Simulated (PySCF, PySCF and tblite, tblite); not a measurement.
# 5-bromopyrimidine (C4H3BrN2): thermal averages from dynamics, part 4 of 4

PySCF and tblite. Atoms count from 0. Earlier steps stand in the parts before.

### Step 25. Shieldings, MD frame at 8314.5 fs, 500 K: PBE/pcSseg-1 in tetrahydrofuran

The job: settings as JSON, then the geometry in Å.

```
{"job": {"kind": "nmr", "xc": "PBE", "basis": "pcSseg-1", "pop": false, "solvent": "tetrahydrofuran"}, "charge": 0, "multiplicity": 1}
Br     0.486026     5.933476     0.635017
C     -0.050663     7.694650     0.731111
C      0.417224     8.783578     0.046083
N     -0.052751    10.007919     0.272405
C     -1.008750    10.150016     1.152491
N     -1.578164     9.204277     1.971675
C     -1.046044     7.988965     1.700015
H      1.057004     8.525424    -0.763392
H     -1.609927    11.115336     1.169447
H     -1.362815     7.225946     2.422516
```

The program printed:

```text
coarse grid: 45712 points
cycle   1  E = -2836.8320258193  dE = -1.362e-01  |g| = 8.977e-01  |ddm| = 3.459e+00
cycle   2  E = -2836.7824359800  dE =  4.959e-02  |g| = 7.917e-01  |ddm| = 1.206e+00
cycle   3  E = -2836.8341093992  dE = -5.167e-02  |g| = 4.237e-01  |ddm| = 1.043e+00
cycle   4  E = -2836.8711182059  dE = -3.701e-02  |g| = 1.099e-01  |ddm| = 3.842e-01
cycle   5  E = -2836.8730854842  dE = -1.967e-03  |g| = 3.739e-02  |ddm| = 1.195e-01
cycle   6  E = -2836.8734401475  dE = -3.547e-04  |g| = 1.135e-02  |ddm| = 4.169e-02
cycle   7  E = -2836.8734712784  dE = -3.113e-05  |g| = 2.614e-03  |ddm| = 1.294e-02
cycle   8  E = -2836.8734730721  dE = -1.794e-06  |g| = 8.647e-04  |ddm| = 3.401e-03
final grid: 96008 points
cycle   9  E = -2836.8734947538  dE =  4.059e-07  |g| = 1.583e-03  |ddm| = 2.369e-03
cycle  10  E = -2836.8734927908  dE =  1.963e-06  |g| = 3.201e-03  |ddm| = 3.744e-03
cycle  11  E = -2836.8734953194  dE = -2.529e-06  |g| = 3.292e-04  |ddm| = 2.664e-03
cycle  12  E = -2836.8734953431  dE = -2.364e-08  |g| = 8.878e-05  |ddm| = 3.447e-04
cycle  13  E = -2836.8734953448  dE = -1.716e-09  |g| = 1.290e-05  |ddm| = 8.392e-05
cycle  14  E = -2836.8734953448  dE = -3.411e-11  |g| = 6.889e-06  |ddm| = 1.427e-05
converged SCF energy = -2836.8734953448

GIAO shielding tensors (ppm)
atom      isotropic    diamagn.    paramagn.     s11        s22        s33       span
  0 Br    2034.414    3130.193   -1095.779   1627.491   1716.901   2758.851   1131.360
  1 C       37.040     252.327    -215.286    -65.459     56.212    120.369    185.828
  2 C       26.445     261.959    -235.515    -76.613     17.716    138.231    214.844
  3 N      -47.725     338.639    -386.364   -276.615   -134.427    267.868    544.483
  4 C       13.573     251.960    -238.387    -75.429      0.340    115.809    191.238
  5 N      -87.336     336.866    -424.203   -284.673   -212.545    235.209    519.882
  6 C        4.353     260.230    -255.877    -99.948     -4.416    117.424    217.373
  7 H       22.907      33.584     -10.677     18.340     19.983     30.397     12.057
  8 H       21.509      14.931       6.578     16.858     23.011     24.658      7.800
  9 H       22.380      36.133     -13.754     17.413     20.095     29.632     12.219
```

Wall time 12 s (1 thread of AMD EPYC 7B13, shared host); peak memory 0.69 GiB.

Key values: HOMO -6.33 eV, LUMO -2.64 eV; dipole 1.80 D.

### Step 26. Shieldings, MD frame at 10029 fs, 500 K: PBE/pcSseg-1 in tetrahydrofuran

The job: settings as JSON, then the geometry in Å.

```
{"job": {"kind": "nmr", "xc": "PBE", "basis": "pcSseg-1", "pop": false, "solvent": "tetrahydrofuran"}, "charge": 0, "multiplicity": 1}
Br     0.880361     2.719083     1.777535
C      0.860366     4.642950     1.689470
C      1.542214     5.432057     2.620207
N      1.674108     6.702892     2.539103
C      1.154344     7.176863     1.456981
N      0.423688     6.598218     0.542779
C      0.257103     5.331089     0.652309
H      1.890046     4.986932     3.554340
H      1.248582     8.293638     1.521270
H     -0.400413     4.908747    -0.042729
```

The program printed:

```text
coarse grid: 45712 points
cycle   1  E = -2836.8168715769  dE =  1.016e-01  |g| = 9.134e-01  |ddm| = 3.462e+00
cycle   2  E = -2836.7492690640  dE =  6.760e-02  |g| = 8.525e-01  |ddm| = 1.416e+00
cycle   3  E = -2836.8272106868  dE = -7.794e-02  |g| = 4.127e-01  |ddm| = 1.255e+00
cycle   4  E = -2836.8628076143  dE = -3.560e-02  |g| = 1.150e-01  |ddm| = 4.241e-01
cycle   5  E = -2836.8651378405  dE = -2.330e-03  |g| = 4.168e-02  |ddm| = 1.346e-01
cycle   6  E = -2836.8655844900  dE = -4.466e-04  |g| = 1.145e-02  |ddm| = 4.470e-02
cycle   7  E = -2836.8656141453  dE = -2.966e-05  |g| = 2.154e-03  |ddm| = 1.168e-02
cycle   8  E = -2836.8656153846  dE = -1.239e-06  |g| = 6.474e-04  |ddm| = 2.781e-03
final grid: 96008 points
cycle   9  E = -2836.8656209834  dE =  1.468e-07  |g| = 1.058e-03  |ddm| = 2.064e-03
cycle  10  E = -2836.8656200759  dE =  9.075e-07  |g| = 2.180e-03  |ddm| = 2.684e-03
cycle  11  E = -2836.8656212137  dE = -1.138e-06  |g| = 3.437e-04  |ddm| = 2.015e-03
cycle  12  E = -2836.8656212389  dE = -2.520e-08  |g| = 5.901e-05  |ddm| = 3.315e-04
cycle  13  E = -2836.8656212397  dE = -7.676e-10  |g| = 6.625e-06  |ddm| = 5.360e-05
converged SCF energy = -2836.8656212397

GIAO shielding tensors (ppm)
atom      isotropic    diamagn.    paramagn.     s11        s22        s33       span
  0 Br    1935.651    3127.512   -1191.861   1456.563   1539.981   2810.410   1353.847
  1 C       33.156     252.620    -219.464    -58.266     49.521    108.213    166.478
  2 C       22.965     247.272    -224.307    -70.065     11.350    127.609    197.674
  3 N      -45.999     344.220    -390.219   -235.829   -160.979    258.812    494.642
  4 C       25.842     239.641    -213.799    -51.292      5.618    123.200    174.493
  5 N      -41.570     329.568    -371.138   -250.884   -135.797    261.972    512.855
  6 C       26.951     250.787    -223.835    -68.457     15.444    133.867    202.324
  7 H       22.987      30.217      -7.230     17.551     21.873     29.537     11.987
  8 H       21.998      16.932       5.065     16.060     23.652     26.281     10.221
  9 H       23.457      34.425     -10.968     18.469     22.097     29.805     11.336
```

Wall time 12 s (1 thread of AMD EPYC 7B13, shared host); peak memory 0.69 GiB.

Key values: HOMO -6.35 eV, LUMO -2.28 eV; dipole 1.23 D.

### Step 27. Shieldings, MD frame at 11743.5 fs, 500 K: PBE/pcSseg-1 in tetrahydrofuran

The job: settings as JSON, then the geometry in Å.

```
{"job": {"kind": "nmr", "xc": "PBE", "basis": "pcSseg-1", "pop": false, "solvent": "tetrahydrofuran"}, "charge": 0, "multiplicity": 1}
Br     3.157075     4.176196    -1.410498
C      2.840786     4.489808     0.455247
C      1.634265     4.185086     0.953399
N      1.315102     4.666266     2.131201
C      2.104444     5.489555     2.794584
N      3.391338     5.832383     2.335952
C      3.708410     5.402458     1.138053
H      0.890956     3.629091     0.405272
H      1.761310     5.801630     3.755388
H      4.535648     5.861721     0.480955
```

The program printed:

```text
coarse grid: 45712 points
cycle   1  E = -2836.8254855208  dE = -1.548e-01  |g| = 9.011e-01  |ddm| = 3.400e+00
cycle   2  E = -2836.7536925578  dE =  7.179e-02  |g| = 8.477e-01  |ddm| = 1.284e+00
cycle   3  E = -2836.8210182844  dE = -6.733e-02  |g| = 4.693e-01  |ddm| = 1.158e+00
cycle   4  E = -2836.8684486758  dE = -4.743e-02  |g| = 9.900e-02  |ddm| = 4.115e-01
cycle   5  E = -2836.8697565860  dE = -1.308e-03  |g| = 4.408e-02  |ddm| = 1.198e-01
cycle   6  E = -2836.8702351216  dE = -4.785e-04  |g| = 1.408e-02  |ddm| = 4.989e-02
cycle   7  E = -2836.8702794988  dE = -4.438e-05  |g| = 3.105e-03  |ddm| = 1.541e-02
cycle   8  E = -2836.8702818382  dE = -2.339e-06  |g| = 1.198e-03  |ddm| = 3.799e-03
final grid: 96008 points
cycle   9  E = -2836.8702786959  dE =  1.556e-06  |g| = 2.794e-03  |ddm| = 3.550e-03
cycle  10  E = -2836.8702677288  dE =  1.097e-05  |g| = 7.184e-03  |ddm| = 8.667e-03
cycle  11  E = -2836.8702805548  dE = -1.283e-05  |g| = 5.446e-04  |ddm| = 6.434e-03
cycle  12  E = -2836.8702806155  dE = -6.074e-08  |g| = 9.180e-05  |ddm| = 4.882e-04
cycle  13  E = -2836.8702806176  dE = -2.033e-09  |g| = 1.421e-05  |ddm| = 8.966e-05
cycle  14  E = -2836.8702806176  dE = -1.046e-11  |g| = 9.513e-06  |ddm| = 2.183e-05
converged SCF energy = -2836.8702806176

GIAO shielding tensors (ppm)
atom      isotropic    diamagn.    paramagn.     s11        s22        s33       span
  0 Br    1899.064    3123.488   -1224.423   1409.981   1502.418   2784.793   1374.812
  1 C       27.715     254.628    -226.913    -63.824     48.103     98.865    162.689
  2 C       27.823     248.708    -220.885    -74.204     31.128    126.545    200.749
  3 N      -73.087     328.683    -401.770   -324.963   -150.013    255.715    580.677
  4 C       15.364     260.286    -244.922    -82.059      7.545    120.606    202.665
  5 N     -103.762     334.753    -438.515   -363.528   -170.254    222.496    586.024
  6 C        7.260     248.707    -241.447    -97.826     10.235    109.372    207.198
  7 H       22.607      33.207     -10.600     17.410     20.855     29.556     12.147
  8 H       22.149      27.885      -5.736     18.671     22.514     25.262      6.591
  9 H       21.118      24.079      -2.960     16.314     18.781     28.261     11.947
```

Wall time 12 s (1 thread of AMD EPYC 7B13, shared host); peak memory 0.69 GiB.

This run: HOMO -5.98 eV, LUMO -2.56 eV; dipole 0.88 D.

### Step 28. Averages over the trajectories

The job: settings as JSON, then the geometry in Å.

```
{"job": {"temperatures": [220, 350, 500], "dt": 1.5, "steps": 8000, "equilibration": 400, "friction": 0.005, "h_mass": 4.0, "frames": 7, "jobs": [{"kind": "nmr", "xc": "PBE", "basis": "pcSseg-1", "pop": false, "solvent": "tetrahydrofuran"}], "kind": "thermal"}, "charge": 0, "multiplicity": 1}
Br     2.911453     0.412698     0.174315
C      1.039910     0.148254     0.057550
C      0.157134     1.222113     0.030004
N     -1.145601     1.028923    -0.054386
C     -1.570830    -0.220422    -0.111096
N     -0.813956    -1.302784    -0.089168
C      0.491343    -1.127834    -0.004798
H      0.499607     2.247426     0.076317
H     -2.639225    -0.371429    -0.181784
H      1.105696    -2.018328     0.012933
```

The program printed:

```text
220 K: converged  <T> = 209 K  <V> = 4.95 +- 0.20 kcal/mol (harmonic 5.25)  hops []
  <sigma> by class: 1935.28(23.59) 31.61(2.60) 20.46(0.82) -67.98(2.35) 22.78(1.58) 22.54(0.07) 22.41(0.12)
350 K: converged  <T> = 342 K  <V> = 8.46 +- 0.28 kcal/mol (harmonic 8.35)  hops []
  <sigma> by class: 1959.57(32.63) 32.32(4.12) 20.59(1.01) -70.59(2.65) 21.82(1.23) 22.64(0.12) 22.50(0.22)
500 K: converged  <T> = 500 K  <V> = 12.00 +- 0.69 kcal/mol (harmonic 11.92)  hops []
  <sigma> by class: 1908.00(32.09) 27.46(2.81) 18.11(1.77) -62.28(5.86) 22.77(2.73) 22.43(0.18) 22.41(0.32)
```

Shieldings by class (ppm): at the minimum, and means over frames with standard errors:

| atoms | minimum | 220 K | 350 K | 500 K |
| --- | --- | --- | --- | --- |
| Br0 | 1991 | 1935 ± 24 | 1960 ± 33 | 1908 ± 32 |
| C1 | 35.1 | 31.6 ± 2.6 | 32.3 ± 4.1 | 27.5 ± 2.8 |
| C2, C6 | 20.4 | 20.5 ± 0.8 | 20.6 ± 1.0 | 18.1 ± 1.8 |
| N3, N5 | -66.0 | -68.0 ± 2.4 | -70.6 ± 2.7 | -62.3 ± 5.9 |
| C4 | 22.9 | 22.8 ± 1.6 | 21.8 ± 1.2 | 22.8 ± 2.7 |
| H7, H9 | 22.62 | 22.54 ± 0.07 | 22.64 ± 0.12 | 22.43 ± 0.18 |
| H8 | 22.32 | 22.41 ± 0.12 | 22.50 ± 0.22 | 22.41 ± 0.32 |

### Step 29. Summary of results

This closing draws on all 4 parts.

| quantity | value |
| --- | --- |
| ⟨V⟩ at 220 K | 5.0 ± 0.2 kcal/mol (harmonic 5.2; mean temperature 209 K) |
| ⟨V⟩ at 350 K | 8.5 ± 0.3 kcal/mol (harmonic 8.3; mean temperature 342 K) |
| ⟨V⟩ at 500 K | 12.0 ± 0.7 kcal/mol (harmonic 11.9; mean temperature 500 K) |

**Reading.** At 500 K the mean shielding of C1 lies -7.66 ppm from its value at the minimum (standard error 2.81, 7 frames). That is under three standard errors, so not established. The nuclei move classically, so zero-point motion is missing.
